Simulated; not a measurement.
# C3H10FNOSi: molecular dynamics

The plan is to follow the molecule's vibrations and see whether its bonds hold. The start is relaxed first. Runs: 150 steps of 0.5 fs at constant energy, with velocities drawn for 100 K; 150 steps of 0.5 fs under a Nosé-Hoover thermostat, set from 400 K to 1200 K by a schedule. SMILES of the start: CO[Si@H](F)N(C)C.

All numbers below are computed with an electronic-structure code (RKS PBE-D4/6-31G).

### 1 The starting structure

Bond lengths (14 of 16 bonds, heavy atoms first): Si1–F2 1.590 Å, Si1–N4 1.819 Å, N4–C5 1.470 Å, N4–C9 1.470 Å, Si1–O13 1.679 Å, O13–C14 1.420 Å, Si1–H3 1.460 Å, C5–H6 1.110 Å, C5–H7 1.110 Å, C5–H8 1.110 Å, C9–H10 1.110 Å, C9–H11 1.110 Å, C9–H12 1.110 Å, C14–H15 1.110 Å. Angles (14 of 28 angles, heavy atoms first): F2–Si1–N4 109.5°, F2–Si1–O13 109.5°, N4–Si1–O13 109.5°, Si1–N4–C5 120.0°, Si1–N4–C9 120.0°, C5–N4–C9 120.0°, Si1–O13–C14 125.0°, F2–Si1–H3 109.5°, H3–Si1–N4 109.5°, H3–Si1–O13 109.5°, N4–C5–H6 109.5°, N4–C5–H7 109.5°, N4–C5–H8 109.5°, N4–C9–H10 109.5°.

Coordinates:

```xyz
17

Si    0.0000    0.0000    0.0000
F     0.0000    0.0000    1.5900
H     1.3768    0.0000   -0.4862
N    -0.8572    1.4851   -0.6061
C    -2.2719    1.4087   -0.9981
H    -2.8245    0.7784   -0.2704
H    -2.7088    2.4290   -1.0098
H    -2.3521    0.9607   -2.0106
C    -0.1354    2.7620   -0.7039
H    -0.2436    3.1711   -1.7300
H    -0.5567    3.4827    0.0276
H     0.9399    2.5975   -0.4831
O    -0.7913   -1.3709   -0.5594
C    -1.5365   -2.2685    0.2501
H    -1.2251   -2.1576    1.3097
H    -2.6187   -2.0400    0.1571
H    -1.3490   -3.3106   -0.0830
```

### 2 Preparing the start

input.yaml

```yaml
crystal:
  periodic: [false, false, false]
  atoms:
    - { symbol: Si, position_ang: [0.0, 0.0, 0.0] }
    - { symbol: F, position_ang: [0.0, 0.0, 1.59] }
    - { symbol: H, position_ang: [1.3768, 0.0, -0.4862] }
    - { symbol: "N", position_ang: [-0.8572, 1.4851, -0.6061] }
    - { symbol: C, position_ang: [-2.2719, 1.4087, -0.9981] }
    - { symbol: H, position_ang: [-2.8245, 0.7784, -0.2704] }
    - { symbol: H, position_ang: [-2.7088, 2.429, -1.0098] }
    - { symbol: H, position_ang: [-2.3521, 0.9607, -2.0106] }
    - { symbol: C, position_ang: [-0.1354, 2.762, -0.7039] }
    - { symbol: H, position_ang: [-0.2436, 3.1711, -1.73] }
    - { symbol: H, position_ang: [-0.5567, 3.4827, 0.0276] }
    - { symbol: H, position_ang: [0.9399, 2.5975, -0.4831] }
    - { symbol: O, position_ang: [-0.7913, -1.3709, -0.5594] }
    - { symbol: C, position_ang: [-1.5365, -2.2685, 0.2501] }
    - { symbol: H, position_ang: [-1.2251, -2.1576, 1.3097] }
    - { symbol: H, position_ang: [-2.6187, -2.04, 0.1571] }
    - { symbol: H, position_ang: [-1.349, -3.3106, -0.083] }
basis:
  gaussian: { orbitals: "6-31G" }
hamiltonian:
  xc: pbe
  dispersion: d4
relax:
  f_tol: 0.02
  max_steps: 40
```

Run with:

```bash
$ dft run input.yaml --threads 1 --pin off --max-ram 2048MiB --backend cpu --events-out ev --progress --plain --runs-dir out
```

The program printed, shortened:

```text
Warning: RAYON_NUM_THREADS=1 ignored (pool sized by the plan → 1); use --threads N
[...]
Functional definition: PBE
[...]
1241 factors; integrals over basis functions are off by at most 1.6e-4 eV
[...]
mean field -17388.25734528 eV, -639.0066712550 hartree, gradient 6.2e-5 eV, S^2 0.000000; 0 other end points of the search recorded, 0 dependent functions left out
[...]
reference -17388.25737978 eV, -639.0066725229 hartree; 33, 33 occupied and 54, 54 virtual orbitals, 1241 factors
relax step   1: F+E_penalty+E_count = -17388.63691988 eV  Δ(F+E_penalty+E_count) = +0.000e0 eV  max|allowed force component| = 4.553e0 eV/Å  Δτ_max = 0.0000 Å  (27 SCF iters, accepted)
[...]
relax step   4: F+E_penalty+E_count = -17389.16433757 eV  Δ(F+E_penalty+E_count) = -3.133e-2 eV  max|allowed force component| = 4.050e-1 eV/Å  Δτ_max = 0.2000 Å  (28 SCF iters, accepted)
[...]
relax step   7: F+E_penalty+E_count = -17389.19802062 eV  Δ(F+E_penalty+E_count) = -1.237e-2 eV  max|allowed force component| = 1.301e-1 eV/Å  Δτ_max = 0.0990 Å  (27 SCF iters, accepted)
[...]
relax step  10: F+E_penalty+E_count = -17389.23199383 eV  Δ(F+E_penalty+E_count) = -7.029e-3 eV  max|allowed force component| = 1.198e-1 eV/Å  Δτ_max = 0.1101 Å  (28 SCF iters, accepted)
[...]
relax step  13: F+E_penalty+E_count = -17389.24175139 eV  Δ(F+E_penalty+E_count) = -2.690e-3 eV  max|allowed force component| = 1.065e-1 eV/Å  Δτ_max = 0.0898 Å  (28 SCF iters, accepted)
[...]
relax step  14: F+E_penalty+E_count = -17389.24439974 eV  Δ(F+E_penalty+E_count) = -2.648e-3 eV  max|allowed force component| = 1.841e-1 eV/Å  Δτ_max = 0.1151 Å  (28 SCF iters, accepted)
[...]
relax step  15: F+E_penalty+E_count = -17389.24732544 eV  Δ(F+E_penalty+E_count) = -2.926e-3 eV  max|allowed force component| = 1.905e-1 eV/Å  Δτ_max = 0.0753 Å  (27 SCF iters, accepted)
[...]
1241 factors; integrals over basis functions are off by at most 1.6e-4 eV
```

### 3 The log goes on: start relaxed

The log, continued, shortened:

```text
mean field -17388.87717890 eV, -639.0294497202 hartree, gradient 1.7e-5 eV, S^2 0.000000; 0 other end points of the search recorded, 0 dependent functions left out
[...]
reference -17388.87721315 eV, -639.0294509789 hartree; 33, 33 occupied and 54, 54 virtual orbitals, 1241 factors
relax step  16: F+E_penalty+E_count = -17389.25064792 eV  Δ(F+E_penalty+E_count) = -3.322e-3 eV  max|allowed force component| = 2.730e-1 eV/Å  Δτ_max = 0.1177 Å  (28 SCF iters, accepted)
[...]
relax step  19: F+E_penalty+E_count = -17389.26021375 eV  Δ(F+E_penalty+E_count) = -4.549e-3 eV  max|allowed force component| = 3.036e-2 eV/Å  Δτ_max = 0.1017 Å  (27 SCF iters, accepted)
[...]
relax step  22: F+E_penalty+E_count = -17389.26125601 eV  Δ(F+E_penalty+E_count) = -1.042e-3 eV  max|allowed force component| = 9.840e-3 eV/Å  Δτ_max = 0.0363 Å  (28 SCF iters, accepted)
[...]
Atom 7 at    -2.502429     2.005010    -1.920820 Å, force     0.000322    -0.000126     0.000328 eV/Å
Atom 8 at    -0.023407     2.648567    -0.986257 Å, force    -0.001030     0.000074     0.001261 eV/Å
Atom 9 at    -0.173938     2.948589    -2.041927 Å, force     0.000025    -0.000601     0.000389 eV/Å
Atom 10 at    -0.237003     3.527747    -0.345465 Å, force     0.000302     0.001053     0.000006 eV/Å
Atom 11 at     1.038285     2.378959    -0.854683 Å, force    -0.000117    -0.001092     0.000286 eV/Å
Atom 12 at    -1.272972    -1.209876    -0.424934 Å, force    -0.001974     0.002115    -0.001724 eV/Å
Atom 13 at    -1.429496    -2.471576     0.296800 Å, force    -0.001945    -0.002627     0.003967 eV/Å
Atom 14 at    -1.636168    -2.301337     1.367504 Å, force     0.001982    -0.005638    -0.011313 eV/Å
Atom 15 at    -2.279560    -2.993138    -0.166494 Å, force     0.010757     0.003065     0.007063 eV/Å
Atom 16 at    -0.523627    -3.097860     0.197448 Å, force    -0.009469     0.003378     0.002444 eV/Å
Dipole moment:     0.022092     0.070789    -0.234948 e Å
```

It took 2.7 min on 1 thread of Arm Neoverse V2, shared host; peak memory 0.19 GiB.

The steps of the relaxation:

```tsv
step	energy from step 1 (eV)	largest force component (eV/Å)
1	0.0000	4.5532
2	-0.3474	2.4696
3	-0.4961	0.2546
4	-0.5274	0.4050
5x	-0.4752	1.1374
6	-0.5487	0.1111
7	-0.5611	0.1301
8	-0.5724	0.3096
9	-0.5880	0.1069
10	-0.5951	0.1198
11	-0.5992	0.1393
12	-0.6021	0.0941
13	-0.6048	0.1065
14	-0.6075	0.1841
15	-0.6104	0.1905
16	-0.6137	0.2730
17	-0.6175	0.1788
18	-0.6187	0.1233
19	-0.6233	0.0304
20x	-0.6191	0.3227
21x	-0.6223	0.0835
22	-0.6243	0.0098
23	-0.6249	0.1093
24	-0.6257	0.0445
25	-0.6262	0.0187
26	-0.6264	0.0265
27	-0.6265	0.0113
```

Step 1 is the start. 3 steps were tried and not accepted (5, 20, 21; marked x where the table lists them).

After: Bond lengths (14 of 16 bonds, heavy atoms first): Si1–F2 1.723 Å, Si1–N4 1.742 Å, N4–C5 1.467 Å, N4–C9 1.465 Å, Si1–O13 1.728 Å, O13–C14 1.462 Å, Si1–H3 1.509 Å, C5–H6 1.101 Å, C5–H7 1.109 Å, C5–H8 1.107 Å, C9–H10 1.108 Å, C9–H11 1.109 Å, C9–H12 1.103 Å, C14–H15 1.104 Å. Angles (14 of 28 angles, heavy atoms first): F2–Si1–N4 116.7°, F2–Si1–O13 104.0°, N4–Si1–O13 105.1°, Si1–N4–C5 122.2°, Si1–N4–C9 121.8°, C5–N4–C9 115.8°, Si1–O13–C14 123.6°, F2–Si1–H3 105.3°, H3–Si1–N4 108.3°, H3–Si1–O13 117.9°, N4–C5–H6 109.2°, N4–C5–H7 111.8°, N4–C5–H8 110.0°, N4–C9–H10 110.4°.

### 4 Run 1

150 steps of 0.5 fs at constant energy, with velocities drawn for 100 K, from the relaxed start. H is given a mass of 2.014 u.

input.yaml

```yaml
crystal:
  periodic: [false, false, false]
  atoms:
    - { symbol: Si, position_ang: [-0.241096, 0.072736, 0.10211] }
    - { symbol: F, position_ang: [-0.327204, -0.001609, 1.821207] }
    - { symbol: H, position_ang: [1.227953, -0.022912, -0.227777] }
    - { symbol: "N", position_ang: [-0.879329, 1.507931, -0.651607] }
    - { symbol: C, position_ang: [-2.317108, 1.701569, -0.872085] }
    - { symbol: H, position_ang: [-2.84273, 0.751405, -0.693087] }
    - { symbol: H, position_ang: [-2.734272, 2.483394, -0.206032] }
    - { symbol: H, position_ang: [-2.502429, 2.00501, -1.92082] }
    - { symbol: C, position_ang: [-0.023407, 2.648567, -0.986257] }
    - { symbol: H, position_ang: [-0.173938, 2.948589, -2.041927] }
    - { symbol: H, position_ang: [-0.237003, 3.527747, -0.345465] }
    - { symbol: H, position_ang: [1.038285, 2.378959, -0.854683] }
    - { symbol: O, position_ang: [-1.272972, -1.209876, -0.424934] }
    - { symbol: C, position_ang: [-1.429496, -2.471576, 0.2968] }
    - { symbol: H, position_ang: [-1.636168, -2.301337, 1.367504] }
    - { symbol: H, position_ang: [-2.27956, -2.993138, -0.166494] }
    - { symbol: H, position_ang: [-0.523627, -3.09786, 0.197448] }
basis:
  gaussian: { orbitals: "6-31G" }
hamiltonian:
  xc: pbe
  dispersion: d4
md:
  timestep: 0.5
  n_steps: 150
  ensemble: nve
  temperature: 100.0
  initial_velocities: maxwell_boltzmann
  seed: 2823
  masses: [{ species: H, mass: 2.014 }]
```

Run with:

```bash
$ dft run input.yaml --threads 1 --pin off --max-ram 2048MiB --backend cpu --events-out ev --progress --plain --runs-dir out
```

The program printed, shortened:

```text
Warning: RAYON_NUM_THREADS=1 ignored (pool sized by the plan → 1); use --threads N
[...]
[... 1 set-up line as earlier in the session ...]
[...]
1238 factors; integrals over basis functions are off by at most 1.6e-4 eV
[...]
mean field -17388.89030212 eV, -639.0299319899 hartree, gradient 2.0e-5 eV, S^2 0.000000; 0 other end points of the search recorded, 0 dependent functions left out
[...]
reference -17388.89033604 eV, -639.0299332361 hartree; 33, 33 occupied and 54, 54 virtual orbitals, 1238 factors
md step     0: t =     0.00 fs  T =   100.0 K  F+E_penalty+E_count = -17389.26340911 eV  E_kin = 0.193890 eV  conserved = -17389.06951911 eV  (27 SCF iters)
[...]
md step    18: t =     9.00 fs  T =    36.2 K  F+E_penalty+E_count = -17389.13928253 eV  E_kin = 0.070244 eV  conserved = -17389.06903872 eV  (23 SCF iters)
[...]
md step    36: t =    18.00 fs  T =    51.6 K  F+E_penalty+E_count = -17389.16892343 eV  E_kin = 0.100013 eV  conserved = -17389.06891091 eV  (24 SCF iters)
[...]
md step    54: t =    27.00 fs  T =    47.0 K  F+E_penalty+E_count = -17389.16004982 eV  E_kin = 0.091110 eV  conserved = -17389.06894019 eV  (23 SCF iters)
[...]
md step    72: t =    36.00 fs  T =    33.1 K  F+E_penalty+E_count = -17389.13328120 eV  E_kin = 0.064239 eV  conserved = -17389.06904186 eV  (23 SCF iters)
md step    73: t =    36.50 fs  T =    33.9 K  F+E_penalty+E_count = -17389.13474441 eV  E_kin = 0.065656 eV  conserved = -17389.06908804 eV  (23 SCF iters)
```

### 5 The log goes on: dynamics from the start

Output, continued, shortened:

```text
md step    74: t =    37.00 fs  T =    34.5 K  F+E_penalty+E_count = -17389.13606185 eV  E_kin = 0.066947 eV  conserved = -17389.06911529 eV  (23 SCF iters)
[...]
md step    93: t =    46.50 fs  T =    64.8 K  F+E_penalty+E_count = -17389.19472136 eV  E_kin = 0.125587 eV  conserved = -17389.06913462 eV  (23 SCF iters)
[...]
md step   112: t =    56.00 fs  T =    42.3 K  F+E_penalty+E_count = -17389.15114640 eV  E_kin = 0.082105 eV  conserved = -17389.06904122 eV  (23 SCF iters)
[...]
md step   131: t =    65.50 fs  T =    48.2 K  F+E_penalty+E_count = -17389.16257324 eV  E_kin = 0.093418 eV  conserved = -17389.06915501 eV  (23 SCF iters)
[...]
md step   149: t =    74.50 fs  T =    58.8 K  F+E_penalty+E_count = -17389.18318262 eV  E_kin = 0.114085 eV  conserved = -17389.06909751 eV  (23 SCF iters)
[...]
Atom 7 at    -2.458254     1.928933    -1.991758 Å, force     0.004275    -0.124742     0.412233 eV/Å
Atom 8 at    -0.072849     2.660321    -0.958508 Å, force     0.562595     0.491577    -0.207324 eV/Å
Atom 9 at    -0.222229     2.971459    -2.028874 Å, force     0.035070    -0.111682     0.456624 eV/Å
Atom 10 at    -0.340022     3.534137    -0.303376 Å, force     0.198749    -0.331307    -0.273668 eV/Å
Atom 11 at     1.012558     2.421550    -0.828764 Å, force    -0.415188     0.226691     0.005152 eV/Å
Atom 12 at    -1.268116    -1.151922    -0.420150 Å, force    -0.497092    -0.977198    -0.021521 eV/Å
Atom 13 at    -1.509422    -2.418605     0.280570 Å, force    -0.492852    -0.191867    -0.741230 eV/Å
Atom 14 at    -1.782349    -2.256133     1.321734 Å, force    -0.127610     0.154986     0.455219 eV/Å
Atom 15 at    -2.359735    -2.923331    -0.247569 Å, force     0.547213     0.310792     0.261820 eV/Å
Atom 16 at    -0.620994    -3.065261     0.246430 Å, force     0.125289    -0.105063    -0.089434 eV/Å
Dipole moment:    -0.042624    -0.001702    -0.242201 e Å
```

Wall time 13 min (1 thread of Arm Neoverse V2, shared host); peak memory 0.16 GiB.

### 6 Frames and traces

One step in 8; energies are changes from step 0:

```tsv
time (fs)	T (K)	potential energy change (meV/atom)	total energy change (meV/atom)
0.0	100	0.0	0.00
4.0	44	6.5	0.04
8.0	43	6.6	0.02
12.0	42	6.6	0.04
16.0	77	2.6	0.01
20.0	42	6.6	0.04
24.0	44	6.4	0.03
28.0	58	4.8	0.02
32.0	59	4.7	0.02
36.0	33	7.7	0.03
40.0	37	7.3	0.03
44.0	67	3.8	0.02
48.0	56	5.1	0.03
52.0	38	7.1	0.03
56.0	42	6.6	0.03
60.0	54	5.3	0.03
64.0	51	5.6	0.02
68.0	36	7.3	0.04
72.0	62	4.4	0.02
75.0	56	5.1	0.03
```

time (fs), T (K) and a bar:
```
      0.0        100 ##############################
      3.5         49 ########
      6.5         45 ######
     10.0         31 
     13.0         58 ############
     16.5         72 ##################
     19.5         41 #####
     23.0         50 ########
     26.0         40 ####
     29.5         71 #################
     32.5         53 #########
     36.0         33 #
     39.0         35 ##
     42.5         55 ###########
     45.5         69 ################
     49.0         50 ########
     52.0         38 ###
     55.5         39 ###
     58.5         55 ###########
     62.0         51 ########
     65.0         50 ########
     68.5         36 ##
     71.5         58 ############
     75.0         56 ###########
```

### 7 Frames from the trajectory

Positions (Å) and forces (eV/Å):

```xyz
17
time_fs=12.5 T=50 dE=0.0976
Si   -0.233    0.094    0.111    0.108   -0.925   -0.337
F    -0.318   -0.013    1.810    0.032    0.076    0.440
H     1.231   -0.053   -0.249   -0.076    0.099    0.079
N    -0.866    1.510   -0.649   -0.056    0.196    0.207
C    -2.292    1.659   -0.875   -1.023    0.990   -0.009
H    -2.814    0.702   -0.719    0.088    0.033    0.074
H    -2.767    2.467   -0.221    0.443   -0.709   -0.335
H    -2.492    1.984   -1.924    0.148   -0.153    0.143
C    -0.037    2.660   -0.975    0.204    0.388   -1.070
H    -0.216    2.942   -2.061    0.143   -0.073    0.752
H    -0.240    3.567   -0.355   -0.007   -0.326   -0.038
H     1.037    2.395   -0.890   -0.181    0.088    0.098
O    -1.288   -1.188   -0.424    0.000   -0.539    0.354
C    -1.454   -2.483    0.293    0.564    0.758    0.682
H    -1.677   -2.338    1.379    0.096    0.139   -0.443
H    -2.285   -3.002   -0.160   -0.499   -0.186   -0.449
H    -0.548   -3.115    0.223    0.017    0.146   -0.148
17
time_fs=25.0 T=40 dE=0.1174
Si   -0.224    0.078    0.105   -0.306   -0.161    0.078
F    -0.307   -0.020    1.828    0.035    0.046   -0.078
H     1.233   -0.031   -0.231    0.152   -0.038   -0.031
N    -0.857    1.524   -0.632   -0.350   -0.279   -0.356
C    -2.320    1.649   -0.899    0.766    0.413    0.848
H    -2.759    0.664   -0.715   -0.260   -0.156   -0.070
H    -2.757    2.394   -0.166    0.027   -0.325   -0.865
H    -2.450    1.922   -1.964   -0.283    0.199    0.229
C    -0.034    2.678   -1.001   -0.255    0.143   -0.136
H    -0.238    2.998   -2.069    0.224   -0.260    0.703
H    -0.261    3.528   -0.327    0.035    0.166   -0.157
H     1.037    2.439   -0.873   -0.040   -0.021   -0.170
O    -1.298   -1.197   -0.399    0.311    0.913   -0.379
C    -1.469   -2.455    0.284    0.622    0.295    0.862
H    -1.711   -2.277    1.364    0.143   -0.348   -0.485
H    -2.278   -2.948   -0.222   -0.728   -0.507   -0.234
H    -0.552   -3.068    0.176   -0.092   -0.077    0.239
17
time_fs=37.5 T=35 dE=0.1266
Si   -0.222    0.058    0.103    0.549    1.157    0.568
F    -0.292   -0.024    1.841    0.037    0.020   -0.401
H     1.262   -0.025   -0.217   -0.191   -0.061   -0.021
N    -0.867    1.518   -0.640    0.563   -0.030    0.088
C    -2.289    1.623   -0.890   -0.818    0.562   -0.390
H    -2.777    0.661   -0.760   -0.090   -0.449    0.183
H    -2.836    2.378   -0.299    0.236    0.100    0.657
H    -2.524    1.946   -1.914    0.360   -0.102   -0.570
C    -0.044    2.692   -0.990   -0.235   -0.373   -0.102
H    -0.217    2.998   -2.033   -0.208   -0.055   -0.252
H    -0.261    3.567   -0.362   -0.073    0.137    0.305
H     1.023    2.462   -0.920    0.267   -0.177    0.231
O    -1.290   -1.158   -0.397   -0.435   -0.883   -0.205
C    -1.481   -2.439    0.275    0.246   -0.035    0.654
H    -1.731   -2.322    1.354    0.043    0.193   -0.280
H    -2.309   -2.950   -0.213   -0.202   -0.093   -0.287
H    -0.573   -3.073    0.226   -0.049    0.089   -0.177
17
time_fs=50.0 T=46 dE=0.1059
Si   -0.204    0.083    0.124   -0.525   -0.286   -0.489
F    -0.276   -0.026    1.829    0.017    0.029    0.300
H     1.247   -0.061   -0.230    0.156    0.023   -0.003
N    -0.852    1.504   -0.645   -0.810   -0.003    0.129
C    -2.331    1.628   -0.913    1.553   -0.765   -0.021
H    -2.768    0.632   -0.749   -0.127    0.045   -0.084
H    -2.758    2.346   -0.220   -0.466    0.558    0.081
H    -2.428    1.904   -1.979   -0.368    0.194    0.125
C    -0.059    2.687   -0.983    0.057   -0.550    0.662
H    -0.268    2.946   -2.011    0.015    0.395   -0.839
H    -0.271    3.559   -0.340   -0.106    0.059    0.093
H     1.002    2.433   -0.873    0.276    0.087   -0.080
O    -1.306   -1.167   -0.414    0.332    0.211    0.116
C    -1.494   -2.441    0.286   -0.203    0.003   -0.623
H    -1.759   -2.272    1.337   -0.009   -0.105    0.193
H    -2.326   -2.945   -0.253    0.260    0.103    0.307
H    -0.587   -3.070    0.202   -0.052    0.002    0.132
17
time_fs=62.5 T=51 dE=0.0964
Si   -0.204    0.096    0.125   -0.314   -0.983   -0.354
F    -0.257   -0.024    1.835   -0.011    0.088    0.137
H     1.258   -0.069   -0.233   -0.099    0.143    0.030
N    -0.884    1.492   -0.641    1.056    0.034   -0.160
C    -2.285    1.614   -0.913   -1.493   -0.064   -0.560
H    -2.804    0.636   -0.769    0.322    0.414   -0.034
H    -2.769    2.374   -0.276   -0.100    0.106    0.221
H    -2.480    1.943   -1.970    0.248   -0.235    0.316
C    -0.069    2.658   -0.979    0.227    0.467    0.676
H    -0.239    2.986   -2.014   -0.100   -0.052   -0.274
H    -0.327    3.516   -0.308    0.156   -0.146   -0.241
H     1.018    2.454   -0.859   -0.311   -0.084    0.014
O    -1.298   -1.167   -0.423    0.346    0.328    0.167
C    -1.505   -2.425    0.278   -0.452   -0.551   -0.759
H    -1.768   -2.276    1.321   -0.159    0.151    0.567
H    -2.351   -2.960   -0.239    0.590    0.429    0.307
H    -0.610   -3.068    0.232    0.094   -0.045   -0.053
17
time_fs=75.0 T=56 dE=0.0863
Si   -0.219    0.067    0.112    0.657    0.607    0.590
F    -0.240   -0.017    1.849   -0.104   -0.009   -0.392
H     1.250    0.002   -0.225   -0.003   -0.072   -0.033
N    -0.864    1.486   -0.651   -1.036    0.152   -0.017
C    -2.321    1.629   -0.919    0.042   -0.390   -0.269
H    -2.809    0.630   -0.772    0.238    0.634   -0.051
H    -2.816    2.403   -0.282    0.265   -0.264   -0.086
H    -2.458    1.929   -1.992    0.004   -0.125    0.412
C    -0.073    2.660   -0.959    0.563    0.492   -0.207
H    -0.222    2.971   -2.029    0.035   -0.112    0.457
H    -0.340    3.534   -0.303    0.199   -0.331   -0.274
H     1.013    2.422   -0.829   -0.415    0.227    0.005
O    -1.268   -1.152   -0.420   -0.497   -0.977   -0.021
C    -1.509   -2.419    0.281   -0.493   -0.192   -0.741
H    -1.782   -2.256    1.322   -0.128    0.155    0.455
H    -2.360   -2.923   -0.248    0.547    0.311    0.262
H    -0.621   -3.065    0.246    0.125   -0.105   -0.089
```

On run 1: The temperature starts at 100 K and averages 49 K in the second half, where it ranges from 34 to 69 K. About half is expected from a start at a minimum: kinetic energy passes into potential energy until both shares match. The total energy strays from its start by at most 0.04 meV/atom, 0.8 % of the mean kinetic energy, so a step of 0.5 fs is short enough over this time. No bond forms or breaks.

[end of part 1 of 2]
